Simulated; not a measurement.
# Sb: structure types compared, part 2 of 4

2 trial structures of Sb are relaxed, then compared.

DFT PBEsol, scalar-relativistic, plane waves, PAW.

### 4 Full relaxation (candidate A)

Contents of input.yaml:

```yaml
crystal:
  lattice:
    - [2.1392365692, 1.2350888091, 1.8111087093]
    - [-2.1392365692, 1.2350888091, 1.8111087093]
    - [0.0, -2.4701776182, 1.8111087093]
  atoms:
    - { symbol: Sb, position: [0.5, 0.5, 0.5] }
basis:
  ecutwfc: 420
kpoints:
  mp_grid: { grid: [18, 18, 18] }
hamiltonian:
  xc: pbesol
scf:
  occupations: { method: gaussian, width: 0.1 }
output:
  forces: true
  stress: true
  eigenvalues: true
relax:
  adjacent_minimum: "off"
  f_tol: 0.01
  max_steps: 80
  cell: { stress_tol: 0.05 }
```

Log:

```text
Warning: RAYON_NUM_THREADS=1 ignored (pool sized by the plan → 1); use --threads N
Engine: dft, x86_64-unknown-linux-gnu
Pseudopotentials: kind: paw
Pseudopotential: Sb, paw, valence charge 15, recommended cutoff 420 eV (normal), Sb.paw
Functional definition: PBEsol
  exchange = pbesol_x
  correlation = pbesol_c
Crystal: 1 atoms, lattice volume = 28.711 Å³
Basis set: ecut = 420 eV, 553 PW (Γ), exchange–correlation on 48×48×48 points (8 copies of the dense FFT grid, shifted against one another)
Bands: 12, of which v1, the nominal top of the filled ones, is band 8 counted from 1 (7 counted from 0)
Symmetry: 12 space group operations
Space group: R-3m (ITA 166), of the structure as read, at distance tolerance 3.1e-5 Å
k-points: 580 of 5832
Non-local potential: Sb, projectors of the file, l = 0: 2, l = 1: 2, l = 2: 2, l = 3: 2
PAW form: soft (Blöchl's): semilocal exchange-correlation on the pseudo side does not see the compensation charge
PAW frozen core: Sb, regenerated for the run's functional, and the local potential with it (the file was generated under x = pbe(κ = 0.804, μ = 0.2195149727645171), c = pbe(β = 0.06672455060314922))
PAW one-centre angular grid: Sb, 590 points (default); XC on 64 Gauss nodes
Initial density: superposition of atomic densities (neutral atoms: chi_scale 0, normalization atom), corrected by the library's trained network
Initial wavefunctions: pseudopotential atomic-orbital guess
Functional: x = pbesol(κ = 0.804, μ = 0.12345679012345678), c = pbesol(β = 0.046)
SCF iter   1: F=—  HF=-6408.058637 eV  |F-HF|=—  |Δ(HF+E_count)|=         —  Δρ=2.21e-3  dr2=8.75e-4  ethr=1.77e-3  ⟨swp⟩=5.1  Hψ=40891  notcnv=0
preconditioner: auto → none  [metal: Δε(μ)=0.014 eV  Ē_g=12.393 eV  σ=0.100 eV  W_gap=0.08  n_scr=6 (ndim 8)  ℏωp=15.5 eV  f_vac=0.001  D(μ)=0.53/eV (n_scr^D=0)  sad-step TF]
SCF iter   2: F=—  HF=-6408.057365 eV  |F-HF|=—  |Δ(HF+E_count)|=   1.27e-3  Δρ=1.40e-3  dr2=3.68e-4  ethr=5.83e-6  ⟨swp⟩=2.2  Hψ=13317  notcnv=0
SCF iter   3: F=—  HF=-6408.057265 eV  |F-HF|=—  |Δ(HF+E_count)|=   9.99e-5  Δρ=6.24e-4  dr2=5.84e-5  ethr=2.45e-6  ⟨swp⟩=2.0  Hψ=11075  notcnv=0
SCF iter   4: F=—  HF=-6408.057220 eV  |F-HF|=—  |Δ(HF+E_count)|=   4.53e-5  Δρ=2.07e-4  dr2=5.46e-6  ethr=3.90e-7  ⟨swp⟩=2.0  Hψ=11075  notcnv=0
SCF iter   5: F=—  HF=-6408.057218 eV  |F-HF|=—  |Δ(HF+E_count)|=   1.54e-6  Δρ=1.33e-4  dr2=2.49e-6  ethr=3.64e-8  ⟨swp⟩=1.0  Hψ=6714  notcnv=0
SCF iter   6: F=—  HF=-6408.057217 eV  |F-HF|=—  |Δ(HF+E_count)|=   1.39e-6  Δρ=4.31e-5  dr2=2.67e-7  ethr=1.66e-8  ⟨swp⟩=2.1  Hψ=9743  notcnv=0
SCF iter   7: F=-6408.057217 eV  HF=-6408.057217 eV  |F-HF|=2.54e-9  |Δ(HF+E_count)|=   1.68e-7  Δρ=4.91e-6  dr2=2.61e-9  ethr=6.67e-10  ⟨swp⟩=6.9  Hψ=33163  notcnv=0
SCF 1 converged in 7 iterations: F = -6408.057217 eV  dr2 = 2.61e-9
relax step   1: F+E_penalty+E_count = -6408.05721693 eV  Δ(F+E_penalty+E_count) = +0.000e0 eV  max|allowed force component| = 0.000e0 eV/Å  Δτ_max = 0.0000 Å  P = -0.062 GPa  Ω = 28.711 Å³  (7 SCF iters, dr2 threshold 1.00e-7 eV, accepted)
Crystal: 1 atoms, lattice volume = 28.675 Å³
Basis set: ecut = 420 eV, 563 PW (Γ), exchange–correlation on 48×48×48 points (8 copies of the dense FFT grid, shifted against one another)
Initial density: handed on by an earlier stage of this run
Initial wavefunctions: those handed on with the density
iter 1 solved again at ethr=5.77e-8 eV; its pass at ethr=3.10e-3 eV (dr2=8.66e-6 eV) is discarded
SCF iter   1: F=—  HF=-6408.058433 eV  |F-HF|=—  |Δ(HF+E_count)|=         —  Δρ=1.77e-4  dr2=5.89e-6  ethr=5.77e-8  ⟨swp⟩=2.5  Hψ=64326  notcnv=0
preconditioner: auto → none  [metal: Δε(μ)=0.003 eV  Ē_g=12.405 eV  σ=0.100 eV  W_gap=0.02  n_scr=6 (ndim 8)  ℏωp=15.5 eV  f_vac=0.000  D(μ)=0.51/eV (n_scr^D=0)]
SCF iter   2: F=—  HF=-6408.058435 eV  |F-HF|=—  |Δ(HF+E_count)|=   1.51e-6  Δρ=9.02e-5  dr2=1.48e-6  ethr=3.93e-8  ⟨swp⟩=1.0  Hψ=6960  notcnv=0
SCF iter   3: F=-6408.058436 eV  HF=-6408.058436 eV  |F-HF|=7.19e-10  |Δ(HF+E_count)|=   7.07e-7  Δρ=4.31e-6  dr2=2.52e-9  ethr=6.67e-10  ⟨swp⟩=4.6  Hψ=31647  notcnv=0
SCF 2 converged in 3 iterations: F = -6408.058436 eV  dr2 = 2.52e-9
relax step   2: F+E_penalty+E_count = -6408.05843563 eV  Δ(F+E_penalty+E_count) = -1.219e-3 eV  max|allowed force component| = 0.000e0 eV/Å  Δτ_max = 0.0000 Å  P = +0.052 GPa  Ω = 28.675 Å³  energy of the carried Pulay correction = +8.480e-6 eV  (3 SCF iters, dr2 threshold 1.00e-7 eV, accepted)
Crystal: 1 atoms, lattice volume = 28.757 Å³
Basis set: ecut = 420 eV, 587 PW (Γ), exchange–correlation on 48×48×48 points (8 copies of the dense FFT grid, shifted against one another)
iter 1 solved again at ethr=1.75e-7 eV; its pass at ethr=3.10e-3 eV (dr2=2.62e-5 eV) is discarded
SCF iter   1: F=—  HF=-6408.059045 eV  |F-HF|=—  |Δ(HF+E_count)|=         —  Δρ=2.81e-4  dr2=1.33e-5  ethr=1.75e-7  ⟨swp⟩=2.6  Hψ=64458  notcnv=0
preconditioner: auto → none  [metal: Δε(μ)=0.003 eV  Ē_g=12.393 eV  σ=0.100 eV  W_gap=0.02  n_scr=6 (ndim 8)  ℏωp=15.5 eV  f_vac=0.000  D(μ)=0.51/eV (n_scr^D=0)]
SCF iter   2: F=—  HF=-6408.059050 eV  |F-HF|=—  |Δ(HF+E_count)|=   5.02e-6  Δρ=1.44e-4  dr2=3.52e-6  ethr=8.90e-8  ⟨swp⟩=1.0  Hψ=6960  notcnv=0
SCF iter   3: F=-6408.059052 eV  HF=-6408.059052 eV  |F-HF|=4.91e-10  |Δ(HF+E_count)|=   1.99e-6  Δρ=2.90e-6  dr2=1.20e-9  ethr=6.67e-10  ⟨swp⟩=4.8  Hψ=34229  notcnv=0
SCF 3 converged in 3 iterations: F = -6408.059052 eV  dr2 = 1.20e-9
relax step   3: F+E_penalty+E_count = -6408.05905197 eV  Δ(F+E_penalty+E_count) = -6.163e-4 eV  max|allowed force component| = 0.000e0 eV/Å  Δτ_max = 0.0000 Å  P = -0.100 GPa  Ω = 28.757 Å³  energy of the carried Pulay correction = -1.002e-5 eV  (3 SCF iters, dr2 threshold 1.00e-7 eV, accepted)
Crystal: 1 atoms, lattice volume = 28.709 Å³
iter 1 solved again at ethr=6.51e-9 eV; its pass at ethr=3.10e-3 eV (dr2=9.76e-7 eV) is discarded
SCF iter   1: F=—  HF=-6408.059081 eV  |F-HF|=—  |Δ(HF+E_count)|=         —  Δρ=4.18e-5  dr2=5.44e-7  ethr=6.51e-9  ⟨swp⟩=3.0  Hψ=61100  notcnv=0
preconditioner: auto → none  [metal: Δε(μ)=0.027 eV  Ē_g=12.402 eV  σ=0.100 eV  W_gap=0.15  n_scr=6 (ndim 8)  ℏωp=15.5 eV  f_vac=0.000  D(μ)=0.51/eV (n_scr^D=0)]
SCF iter   2: F=—  HF=-6408.059081 eV  |F-HF|=—  |Δ(HF+E_count)|=   1.52e-7  Δρ=2.03e-5  dr2=1.19e-7  ethr=3.62e-9  ⟨swp⟩=1.0  Hψ=6960  notcnv=0
SCF iter   3: F=-6408.059081 eV  HF=-6408.059081 eV  |F-HF|=1.24e-10  |Δ(HF+E_count)|=   1.60e-8  Δρ=1.97e-6  dr2=4.37e-10  ethr=2.14e-10  ⟨swp⟩=5.3  Hψ=28703  notcnv=0
SCF 4 converged in 3 iterations: F = -6408.059081 eV  dr2 = 4.37e-10
relax step   4: F+E_penalty+E_count = -6408.05908133 eV  Δ(F+E_penalty+E_count) = -2.937e-5 eV  max|allowed force component| = 0.000e0 eV/Å  Δτ_max = 0.0000 Å  P = +0.005 GPa  Ω = 28.709 Å³  energy of the carried Pulay correction = +9.258e-7 eV  (3 SCF iters, dr2 threshold 3.21e-8 eV, accepted)
Initial wavefunctions: pseudopotential atomic-orbital guess (no wavefunctions were taken with the density)
iter 1 solved again at ethr=2.04e-7 eV; its pass at ethr=3.10e-3 eV (dr2=3.06e-5 eV) is discarded
SCF iter   1: F=—  HF=-6408.059077 eV  |F-HF|=—  |Δ(HF+E_count)|=         —  Δρ=2.58e-5  dr2=2.24e-8  ethr=2.04e-7  ⟨swp⟩=3.0  Hψ=58147  notcnv=0
SCF iter   2: F=—  HF=-6408.059077 eV  |F-HF|=—  |Δ(HF+E_count)|=   3.78e-7  Δρ=1.30e-5  dr2=5.79e-9  ethr=1.50e-10  ⟨swp⟩=2.0  Hψ=11337  notcnv=0
SCF iter   3: F=—  HF=-6408.059077 eV  |F-HF|=—  |Δ(HF+E_count)|=   1.84e-8  Δρ=1.60e-6  dr2=5.47e-10  ethr=3.86e-11  ⟨swp⟩=2.2  Hψ=10681  notcnv=0
SCF iter   4: F=—  HF=-6408.059077 eV  |F-HF|=—  |Δ(HF+E_count)|=  2.90e-10  Δρ=3.86e-7  dr2=3.32e-11  ethr=3.65e-12  ⟨swp⟩=2.0  Hψ=11089  notcnv=0
SCF iter   5: F=-6408.059077 eV  HF=-6408.059077 eV  |F-HF|=6.37e-12  |Δ(HF+E_count)|=  1.18e-11  Δρ=1.18e-7  dr2=4.03e-12  ethr=1.00e-12  ⟨swp⟩=6.7  Hψ=32432  notcnv=0
SCF 5 converged in 5 iterations: F = -6408.059077 eV  dr2 = 4.03e-12
relax step   5: F+E_penalty+E_count = -6408.05907743 eV  Δ(F+E_penalty+E_count) = +3.903e-6 eV  max|allowed force component| = 0.000e0 eV/Å  Δτ_max = 0.0000 Å  P = +0.004 GPa  Ω = 28.709 Å³  stress off target by 1.00e-2 GPa  SCF on the basis re-selected at this cell (its energy is not comparable with the rows above)  (5 SCF iters)
basis re-selected at this cell: Δ(F+E_penalty+E_count) = +3.903e-6 eV, ΔP = -0.001 GPa vs the last step (what re-selecting the basis moved, of the pressure what is left beyond the Pulay correction that the steps carried, after the strain that the cell walked since its last selection, with what the two solves' SCF thresholds leave and, on support functions, any second-order correction that the steps lacked; it is no measure of the basis error at this ecutwfc). This SCF's stress stands 1.00e-2 GPa from its target on what of the cell is left free (relax.cell.stress_tol is 5.00e-2 GPa) and its largest allowed force component is 0.00e0 eV/Å (relax.f_tol is 1.00e-2 eV/Å): within both
SCF converged after 5 iterations
Free energy (F): -6408.059077 eV
Harris-Foulkes:  -6408.059077 eV  (|F-HF|=6.37e-12)
Internal energy: -6408.056514 eV  (E = F + TS)
E sigma→0 (E₀):  -6408.057795 eV
Entropy (-TS):   -0.002564 eV (-2.564 meV/atom)
Fermi energy:    10.441283 eV
--- Per-component energies (eV) ---
  E_band       = -160.492273
  E_kinetic    = 207.587707
  E_local      = -1542.070860  (includes V_loc(G=0)·N_el)
  E_nonlocal   = 364.091296
  E_hartree    = 700.353695
  E_xc         = -137.673937
  E_vxc        = -96.870174  (∫ρ·V_xc dr)
  E_paw        = -4499.591956  (= ΣΔE_a)
  E_vpaw       = -493.937523  (= ΣTr[D̂ρ^β])
  E_aug_tail   = -0.000002  (compensation charges beyond the density's cutoff)
  E_ewald      = -1501.084314
  E_core_change = 0.331857  (= ΣΔE_core)
  E_smearing   = -0.002564  (= −TS)
  E_closure    = 0.000000  (closes the sum)
  Σ components = -6408.059077   (vs F -6408.059077, Δ=0.00e0)
--- Forces (eV/Å), atoms counted from 1 ---
  atom   1  Sb     0.00000000    -0.00000000    -0.00000000
  max |Σ_I F_I| component: 2.52e-29 eV/Å
--- Stress (GPa, compression-positive) ---
        0.001631       0.000000       0.000000
        0.000000       0.001631       0.000000
        0.000000       0.000000       0.010026
  P = ⅓ Tr σ = 0.0044 GPa (0.044 kbar)
--- Band table (eV; the first three rows and the last of 580) ---
  k-point 0: bands = ["-18.7492", "-18.7492", "-18.5455", "-18.5455", "-18.5455", "-2.2856", "13.7728", "13.7745", "13.7745", "17.6044", "17.6044", "18.7837"]
  k-point 1: bands = ["-18.7490", "-18.7439", "-18.5471", "-18.5471", "-18.5454", "-2.2389", "13.1265", "13.8201", "13.8212", "17.6429", "18.0363", "19.1166"]
  k-point 2: bands = ["-18.7483", "-18.7284", "-18.5516", "-18.5516", "-18.5450", "-2.0995", "11.8223", "13.9581", "13.9593", "17.7581", "18.4258", "20.3804"]
  k-point 579: bands = ["-18.6542", "-18.6542", "-18.6542", "-18.4633", "-18.4633", "6.0730", "8.7351", "8.7351", "8.7397", "15.2335", "15.2335", "15.2387"]
--- Relaxed structure (4 steps of the walk, 4 accepted, 1 SCFs on fresh bases) ---
  F+E_penalty+E_count = -6408.05907743 eV   max|allowed force component| = 0.000e0 eV/Å   (the final SCF, on the basis selected at the relaxed cell)
  cell:  # Å, volume = 28.7086 Å³
    - [2.165433773664359, 1.250213772137425, 1.7673880067025378]
    - [-2.165433773664359, 1.250213772137425, 1.7673880067025378]
    - [-2.7616012393187338e-18, -2.50042754427485, 1.7673880067025378]
  atoms:
    - { symbol: Sb, position: [0.5, 0.5, 0.5] }
```

Run time: 30 s. Hardware: 1 thread of an x86-64 CPU, shared host; peak memory 0.53 GiB.

Relaxation path:

```csv
step,energy from step 1 (eV/cell),largest force component (eV/Å),pressure (GPa),volume (Å³)
1,0.0000,0.0000,-0.06,28.71
2,-0.0012,0.0000,0.05,28.67
3,-0.0018,0.0000,-0.10,28.76
4,-0.0019,0.0000,0.01,28.71
5,-0.0019,0.0000,0.00,28.71
```

Step 1 is the start. Step 5 repeats the geometry before it on a plane-wave basis chosen anew for that cell, so its energy need not be comparable with the rows above.

Lengths and angles in the start's conventional setting:

|  | before | after | change |
| --- | --- | --- | --- |
| a (Å) | 4.278 | 4.331 | +1.2 % |
| b (Å) | 4.278 | 4.331 | +1.2 % |
| c (Å) | 5.433 | 5.302 | -2.4 % |
| volume (Å³/atom) | 28.71 | 28.71 | 0.0 % |
| shortest distance (Å) | 3.063 | 3.062 | 0.0 % |
| space group (0.01 Å) | R-3m | Pm-3m | changed |

Forces and stress were held to the start's 12 operations: a distortion of lower symmetry was not tested.

### 5 Candidate B: samarium (9R) type (R-3m, No. 166)

It takes space group R-3m (No. 166, trigonal). The conventional cell has a = 3.679 Å, b = 3.679 Å, c = 26.673 Å, α = 90.00°, β = 90.00°, γ = 120.00°. Sb (site symmetry -3m) has 12 Sb at 3.65 to 3.68 Å as nearest neighbours. Sb (site symmetry 3m) is surrounded by 12 Sb at 3.65 to 3.68 Å.

```cif
data_structure
_symmetry_space_group_name_H-M 'P 1'
_symmetry_Int_Tables_number 1
_cell_length_a 9.1412
_cell_length_b 9.1412
_cell_length_c 9.1412
_cell_angle_alpha 23.220
_cell_angle_beta 23.220
_cell_angle_gamma 23.220
_cell_volume 104.24
loop_
_atom_site_label
_atom_site_type_symbol
_atom_site_fract_x
_atom_site_fract_y
_atom_site_fract_z
_atom_site_occupancy
Sb1 Sb 0.00000 0.00000 0.00000 1
Sb2 Sb 0.22222 0.22222 0.22222 1
Sb3 Sb 0.77778 0.77778 0.77778 1
```

### 6 A first look at the start (candidate B)

Contents of input.yaml:

```yaml
crystal:
  lattice:
    - [1.8396653327, 1.062131275, 8.8909871184]
    - [-1.8396653327, 1.062131275, 8.8909871184]
    - [0.0, -2.1242625501, 8.8909871184]
  atoms:
    - { symbol: Sb, position: [0.0, 0.0, 0.0] }
    - { symbol: Sb, position: [0.22222, 0.22222, 0.22222] }
    - { symbol: Sb, position: [0.77778, 0.77778, 0.77778] }
basis:
  ecutwfc: 420
kpoints:
  mp_grid: { grid: [6, 6, 6] }
hamiltonian:
  xc: pbesol
scf:
  occupations: { method: gaussian, width: 0.1 }
  lower_state_search: "off"
output:
  forces: true
  stress: true
  eigenvalues: true
```

Log, cut to the lines that bear on the results:

```text
Warning: RAYON_NUM_THREADS=1 ignored (pool sized by the plan → 1); use --threads N
[...]
Pseudopotentials: kind: paw
Pseudopotential: Sb, paw, valence charge 15, recommended cutoff 420 eV (normal), Sb.paw
Functional definition: PBEsol
[...]
Crystal: 3 atoms, lattice volume = 104.236 Å³
Basis set: ecut = 420 eV, 2051 PW (Γ), FFT grids on a1−a3, a2−a3, a3, exchange–correlation on 50×50×128 points (8 copies of the dense FFT grid, shifted against one another)
[...]
Fermi energy:    7.918757 eV
[...]
--- Forces (eV/Å), atoms counted from 1 ---
  atom   1  Sb     0.00000000    -0.00000000     0.00000000
  atom   2  Sb    -0.00000000     0.00000000    -0.11889086
  atom   3  Sb     0.00000000    -0.00000000     0.11889086
[...]
--- Stress (GPa, compression-positive) ---
      -10.889609      -0.000000      -0.000000
       -0.000000     -10.889609      -0.000000
       -0.000000      -0.000000      -9.331115
  P = ⅓ Tr σ = -10.3701 GPa (-103.701 kbar)
--- Band table (eV; the first three rows and the last of 32) ---
[...]
```

Run time: 2.4 s. Hardware: 1 thread of an x86-64 CPU, shared host; peak memory 0.4 GiB.

The probe gives pressure -10.4 GPa, largest force 0.12 eV/Å, gap on this mesh none (metal). With stress or forces this large, a rough relaxation on a coarse mesh goes ahead of the careful one.

(Continued in part 3 of 4.)
